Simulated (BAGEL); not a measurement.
**doublet [BNH2Cl2]+: levels of theory compared**

We compute a comparison of 5 runs (UHF/STO-3G, ROHF/6-31G*, UHF/6-31G*, ROHF/def2-SVPD, UHF/def2-SVPD) of doublet [BNH2Cl2]+. 

The results are computed with BAGEL 1.2.2.

**1. The system as given**

[BNH2Cl2]+: 6 atoms, total charge +1, spin state doublet. As SMILES of the parent species, `NB(Cl)Cl`. The shape is that of a PBE0-D4/def2-TZVP optimisation. This is one conformer, not always the lowest. That shape belongs to the parent species and isn't relaxed for this state.

Bond lengths: N1–B2 1.384 Å, B2–Cl3 1.761 Å, B2–Cl4 1.761 Å, N1–H5 1.005 Å, N1–H6 1.005 Å. Angles: N1–B2–Cl3 120.3°, N1–B2–Cl4 120.3°, Cl3–B2–Cl4 119.5°, B2–N1–H5 122.3°, B2–N1–H6 122.3°, H5–N1–H6 115.3°.

**2. The energy at UHF/STO-3G (density fitting with qzvpp-jkfit) (run 1)**

Contents of hf.json:

```json
{ "bagel": [

{
  "title": "molecule",
  "basis": "sto-3g",
  "df_basis": "qzvpp-jkfit",
  "angstrom": "true",
  "geometry": [
    { "atom": "N", "xyz": [    0.479500,    0.537500,    0.353200 ] },
    { "atom": "B", "xyz": [   -0.329000,   -0.400500,   -0.264400 ] },
    { "atom": "Cl", "xyz": [   -2.038200,   -0.065500,   -0.525000 ] },
    { "atom": "Cl", "xyz": [    0.342900,   -1.939100,   -0.796300 ] },
    { "atom": "H", "xyz": [    1.458300,    0.378700,    0.517300 ] },
    { "atom": "H", "xyz": [    0.128700,    1.425000,    0.668800 ] }
  ]
},
{ "title": "uhf", "charge": 1, "nopen": 1 },
{ "title": "print", "file": "orbitals.molden", "orbitals": "true" }

]}
```

Run with:

```bash
$ BAGEL_NUM_THREADS=1 BAGEL hf.json > hf.out
```

Output:

```text
* using 1 threads per process

  ===============================================================
  ===============================================================

  *** Geometry ***

  { "atom" : "N", "xyz" : [      0.906124,      1.015728,      0.667451 ] },
  { "atom" : "B", "xyz" : [     -0.621720,     -0.756835,     -0.499644 ] },
  { "atom" : "Cl", "xyz" : [     -3.851640,     -0.123777,     -0.992106 ] },
  { "atom" : "Cl", "xyz" : [      0.647987,     -3.664368,     -1.504789 ] },
  { "atom" : "H", "xyz" : [      2.755788,      0.715639,      0.977555 ] },
  { "atom" : "H", "xyz" : [      0.243208,      2.692860,      1.263849 ] },

  Number of auxiliary basis functions:      444

  Since a DF basis is specified, we compute 2- and 3-index integrals:
    o Being stored without compression. Storage requirement is 0.003 GB

  Number of basis functions:       30
  Number of electrons      :       48

    * METHOD: MOLECULE                             0.14

  *** Open-shell HF ***

  === Nuclear Repulsion ===
   182.1343567586

      * DIIS with orbital gradients will be used.

  === UHF iteration (sto-3g) ===
      0       -988.06158056          0.04164930           0.04
      1       -988.22041600          0.01782539           0.04
      2       -988.24461288          0.00671454           0.04
      3       -988.24870640          0.00076071           0.04
      4       -988.24913708          0.00016819           0.04
      5       -988.24919166          0.00005445           0.04
      6       -988.24920757          0.00000729           0.04
      7       -988.24920949          0.00000596           0.04
      8       -988.24921012          0.00000519           0.04
      9       -988.24921104          0.00000245           0.04
     10       -988.24921108          0.00000040           0.04
     11       -988.24921108          0.00000026           0.04
     12       -988.24921109          0.00000009           0.04
     13       -988.24921109          0.00000002           0.04
     14       -988.24921109          0.00000001           0.04
    * SCF iteration converged.

    * S^2 (UHF) is 0.7704

    * Permanent dipole moment:
           (   -1.978631,    -2.295856,    -1.511595) a.u.

    * METHOD: UHF                                  0.66

    * METHOD: PRINT                                0.00

  ===============================================================
```

Wall time 0.93 s (1 thread of Arm Neoverse V1, shared host).

**3. The energy at ROHF/6-31G(d) (density fitting with qzvpp-jkfit, spherical functions) (run 2)**

Contents of input.json:

```json
{ "bagel" : [

{
  "title" : "molecule",
  "basis" : "6-31gs.json",
  "df_basis" : "qzvpp-jkfit",
  "angstrom" : true,
  "geometry" : [
    { "atom" : "N", "xyz" : [    0.479500,    0.537500,    0.353200 ] },
    { "atom" : "B", "xyz" : [   -0.329000,   -0.400500,   -0.264400 ] },
    { "atom" : "Cl", "xyz" : [   -2.038200,   -0.065500,   -0.525000 ] },
    { "atom" : "Cl", "xyz" : [    0.342900,   -1.939100,   -0.796300 ] },
    { "atom" : "H", "xyz" : [    1.458300,    0.378700,    0.517300 ] },
    { "atom" : "H", "xyz" : [    0.128700,    1.425000,    0.668800 ] }
  ]
},
{
  "title" : "rohf",
  "charge" : 1,
  "nopen" : 1
},
{
  "title" : "print",
  "file" : "orbitals.molden",
  "orbitals" : true
}

]}
```

The basis set 6-31G* is read from a file made from the Basis Set Exchange's data (not shown).

Run with:

```bash
$ BAGEL_NUM_THREADS=1 BAGEL input.json > input.out
```

Output:

```text
* using 1 threads per process

  ===============================================================
  ===============================================================

  *** Geometry ***

  { "atom" : "N", "xyz" : [      0.906124,      1.015728,      0.667451 ] },
  { "atom" : "B", "xyz" : [     -0.621720,     -0.756835,     -0.499644 ] },
  { "atom" : "Cl", "xyz" : [     -3.851640,     -0.123777,     -0.992106 ] },
  { "atom" : "Cl", "xyz" : [      0.647987,     -3.664368,     -1.504789 ] },
  { "atom" : "H", "xyz" : [      2.755788,      0.715639,      0.977555 ] },
  { "atom" : "H", "xyz" : [      0.243208,      2.692860,      1.263849 ] },

  Number of auxiliary basis functions:      444

  Since a DF basis is specified, we compute 2- and 3-index integrals:
    o Being stored without compression. Storage requirement is 0.016 GB

  Number of basis functions:       68
  Number of electrons      :       48

    * METHOD: MOLECULE                             0.19

  *** Open-shell HF ***

  === Nuclear Repulsion ===
   182.1343567586

      * DIIS with orbital gradients will be used.

  === ROHF iteration (6-31gs.json) ===
      0       -998.83646604          0.03833978           0.10
      1       -998.93843390          0.02248135           0.09
      2       -998.96403028          0.01295376           0.09
      3       -998.97731108          0.00099109           0.10
      4       -998.97745431          0.00017053           0.10
      5       -998.97745445          0.00007143           0.10
      6       -998.97745613          0.00002521           0.09
      7       -998.97745510          0.00001088           0.10
      8       -998.97745539          0.00000694           0.10
      9       -998.97745530          0.00000578           0.10
     10       -998.97745538          0.00000633           0.09
     11       -998.97745525          0.00000512           0.10
     12       -998.97745529          0.00000382           0.10
     13       -998.97745526          0.00000156           0.10
     14       -998.97745529          0.00000058           0.09
     15       -998.97745523          0.00000026           0.10
     16       -998.97745523          0.00000014           0.10
     17       -998.97745523          0.00000006           0.10
     18       -998.97745523          0.00000007           0.10
     19       -998.97745523          0.00000005           0.10
     20       -998.97745523          0.00000003           0.10
     21       -998.97745523          0.00000002           0.10
     22       -998.97745523          0.00000001           0.10
    * SCF iteration converged.

    * S^2 (ROHF) is 0.7500

    * Permanent dipole moment:
           (   -0.453283,    -0.526348,    -0.346435) a.u.

    * METHOD: ROHF                                 2.36

    * METHOD: PRINT                                0.01

  ===============================================================
```

Wall time 2.7 s (1 thread of Arm Neoverse V1, shared host); peak memory 0.093 GiB.

**4. The energy at UHF/6-31G(d) (density fitting with qzvpp-jkfit, spherical functions) (run 3)**

Contents of calc.json:

```json
{ "bagel": [

{
  "title": "molecule",
  "basis": "6-31gs.json",
  "df_basis": "qzvpp-jkfit",
  "angstrom": true,
  "geometry": [
    { "atom": "N", "xyz": [       0.479500,       0.537500,       0.353200 ] },
    { "atom": "B", "xyz": [      -0.329000,      -0.400500,      -0.264400 ] },
    { "atom": "Cl", "xyz": [      -2.038200,      -0.065500,      -0.525000 ] },
    { "atom": "Cl", "xyz": [       0.342900,      -1.939100,      -0.796300 ] },
    { "atom": "H", "xyz": [       1.458300,       0.378700,       0.517300 ] },
    { "atom": "H", "xyz": [       0.128700,       1.425000,       0.668800 ] }
  ]
},

{ "title": "uhf", "charge": 1, "nopen": 1 },

{ "title": "print", "file": "orbitals.molden", "orbitals": true }

]}
```

The basis set 6-31G* is read from a file made from the Basis Set Exchange's data (not shown).

Run with:

```bash
$ BAGEL_NUM_THREADS=1 BAGEL calc.json > calc.out
```

Output:

```text
* using 1 threads per process

  ===============================================================
  ===============================================================

  *** Geometry ***

  { "atom" : "N", "xyz" : [      0.906124,      1.015728,      0.667451 ] },
  { "atom" : "B", "xyz" : [     -0.621720,     -0.756835,     -0.499644 ] },
  { "atom" : "Cl", "xyz" : [     -3.851640,     -0.123777,     -0.992106 ] },
  { "atom" : "Cl", "xyz" : [      0.647987,     -3.664368,     -1.504789 ] },
  { "atom" : "H", "xyz" : [      2.755788,      0.715639,      0.977555 ] },
  { "atom" : "H", "xyz" : [      0.243208,      2.692860,      1.263849 ] },

  Number of auxiliary basis functions:      444

  Since a DF basis is specified, we compute 2- and 3-index integrals:
    o Being stored without compression. Storage requirement is 0.016 GB

  Number of basis functions:       68
  Number of electrons      :       48

    * METHOD: MOLECULE                             0.20

  *** Open-shell HF ***

  === Nuclear Repulsion ===
   182.1343567586

      * DIIS with orbital gradients will be used.

  === UHF iteration (6-31gs.json) ===
      0       -998.83646604          0.03833978           0.10
      1       -998.94529423          0.02250490           0.10
      2       -998.97257632          0.01294232           0.10
      3       -998.98607713          0.00101056           0.10
      4       -998.98646429          0.00022657           0.10
      5       -998.98650865          0.00012586           0.10
      6       -998.98653151          0.00007366           0.10
      7       -998.98654156          0.00004310           0.10
      8       -998.98654607          0.00001766           0.10
      9       -998.98654681          0.00000729           0.10
     10       -998.98654692          0.00000377           0.10
     11       -998.98654695          0.00000375           0.10
     12       -998.98654695          0.00000383           0.10
     13       -998.98654693          0.00000330           0.10
     14       -998.98654692          0.00000280           0.10
     15       -998.98654691          0.00000219           0.10
     16       -998.98654690          0.00000118           0.09
     17       -998.98654690          0.00000074           0.09
     18       -998.98654690          0.00000041           0.09
     19       -998.98654690          0.00000024           0.10
     20       -998.98654690          0.00000019           0.09
     21       -998.98654690          0.00000017           0.09
     22       -998.98654690          0.00000017           0.09
     23       -998.98654690          0.00000016           0.09
     24       -998.98654690          0.00000011           0.09
     25       -998.98654690          0.00000008           0.09
     26       -998.98654690          0.00000005           0.10
     27       -998.98654690          0.00000002           0.09
     28       -998.98654690          0.00000001           0.09
     29       -998.98654690          0.00000001           0.09
    * SCF iteration converged.

    * S^2 (UHF) is 0.7818

    * Permanent dipole moment:
           (   -0.452358,    -0.525369,    -0.345771) a.u.

    * METHOD: UHF                                  3.02

    * METHOD: PRINT                                0.01

  ===============================================================
```

Run time: 3.6 s. Hardware: 1 thread of Arm Neoverse V1, shared host; peak memory 0.093 GiB.

Run 4 isn't shown in full; the table further down has it.

**5. A single-point energy at UHF/def2-SVPD (density fitting with qzvpp-jkfit) (run 5)**

Contents of calc.json:

```json
{ "bagel": [

{
  "title": "molecule",
  "basis": "def2-svpd.json",
  "df_basis": "qzvpp-jkfit",
  "angstrom": true,
  "geometry": [
    { "atom": "N", "xyz": [    0.479500,    0.537500,    0.353200 ] },
    { "atom": "B", "xyz": [   -0.329000,   -0.400500,   -0.264400 ] },
    { "atom": "Cl", "xyz": [   -2.038200,   -0.065500,   -0.525000 ] },
    { "atom": "Cl", "xyz": [    0.342900,   -1.939100,   -0.796300 ] },
    { "atom": "H", "xyz": [    1.458300,    0.378700,    0.517300 ] },
    { "atom": "H", "xyz": [    0.128700,    1.425000,    0.668800 ] }
  ]
},
{ "title": "uhf", "charge": 1, "nopen": 1 },
{ "title": "print", "file": "orbitals.molden", "orbitals": true }

]}
```

The basis set def2-SVPD is read from a file made from the Basis Set Exchange's data (not shown).

Run with:

```bash
$ BAGEL_NUM_THREADS=1 BAGEL calc.json > calc.out
```

Output:

```text
* using 1 threads per process

  ===============================================================
  ===============================================================

  *** Geometry ***

  { "atom" : "N", "xyz" : [      0.906124,      1.015728,      0.667451 ] },
  { "atom" : "B", "xyz" : [     -0.621720,     -0.756835,     -0.499644 ] },
  { "atom" : "Cl", "xyz" : [     -3.851640,     -0.123777,     -0.992106 ] },
  { "atom" : "Cl", "xyz" : [      0.647987,     -3.664368,     -1.504789 ] },
  { "atom" : "H", "xyz" : [      2.755788,      0.715639,      0.977555 ] },
  { "atom" : "H", "xyz" : [      0.243208,      2.692860,      1.263849 ] },

  Number of auxiliary basis functions:      444

  Since a DF basis is specified, we compute 2- and 3-index integrals:
    o Being stored without compression. Storage requirement is 0.043 GB

  Number of basis functions:      110
  Number of electrons      :       48

    * METHOD: MOLECULE                             0.22

  *** Open-shell HF ***

  === Nuclear Repulsion ===
   182.1343567586

      * DIIS with orbital gradients will be used.

  === UHF iteration (def2-svpd.json) ===
      0       -998.54859695          0.02811430           0.17
      1       -998.66026385          0.01806568           0.17
      2       -998.68592911          0.01002948           0.17
      3       -998.69840114          0.00101724           0.16
      4       -998.69890330          0.00018911           0.17
      5       -998.69897514          0.00010020           0.17
      6       -998.69900491          0.00005644           0.18
      7       -998.69901799          0.00002829           0.17
      8       -998.69902094          0.00001205           0.17
      9       -998.69902148          0.00000564           0.17
     10       -998.69902153          0.00000333           0.18
     11       -998.69902155          0.00000315           0.17
     12       -998.69902156          0.00000331           0.17
     13       -998.69902153          0.00000247           0.17
     14       -998.69902151          0.00000140           0.17
     15       -998.69902150          0.00000054           0.18
     16       -998.69902150          0.00000036           0.17
     17       -998.69902150          0.00000020           0.17
     18       -998.69902150          0.00000009           0.18
     19       -998.69902150          0.00000005           0.17
     20       -998.69902150          0.00000003           0.18
     21       -998.69902150          0.00000003           0.17
     22       -998.69902150          0.00000003           0.17
     23       -998.69902150          0.00000003           0.17
     24       -998.69902150          0.00000002           0.18
     25       -998.69902150          0.00000001           0.17
    * SCF iteration converged.

    * S^2 (UHF) is 0.7835

    * Permanent dipole moment:
           (   -0.417473,    -0.484878,    -0.319121) a.u.

    * METHOD: UHF                                  4.70

    * METHOD: PRINT                                0.03

  ===============================================================
```

Run time: 5.1 s. Hardware: 1 thread of Arm Neoverse V1, shared host; peak memory 0.14 GiB.

**6. The series**

```
run                                                                level  energy (Eh)   ⟨S²⟩  wall time
  1                        UHF/STO-3G (density fitting with qzvpp-jkfit)  -988.249211  0.770     0.93 s
  2  ROHF/6-31G* (density fitting with qzvpp-jkfit, spherical functions)  -998.977455  0.750      2.7 s
  3   UHF/6-31G* (density fitting with qzvpp-jkfit, spherical functions)  -998.986547  0.782      3.6 s
  4                    ROHF/def2-SVPD (density fitting with qzvpp-jkfit)  -998.689797  0.750      5.4 s
  5                     UHF/def2-SVPD (density fitting with qzvpp-jkfit)  -998.699021  0.783      5.1 s
```

**7. Results**

| quantity | value |
| --- | --- |
| run 5: total energy | -998.69902 Eh |
| run 5: ⟨S²⟩ | 0.783 |

In words: In run 1 the basis is minimal, so dipoles, gaps and forces are rough. All runs together took 18 s, the longest 5.4 s.
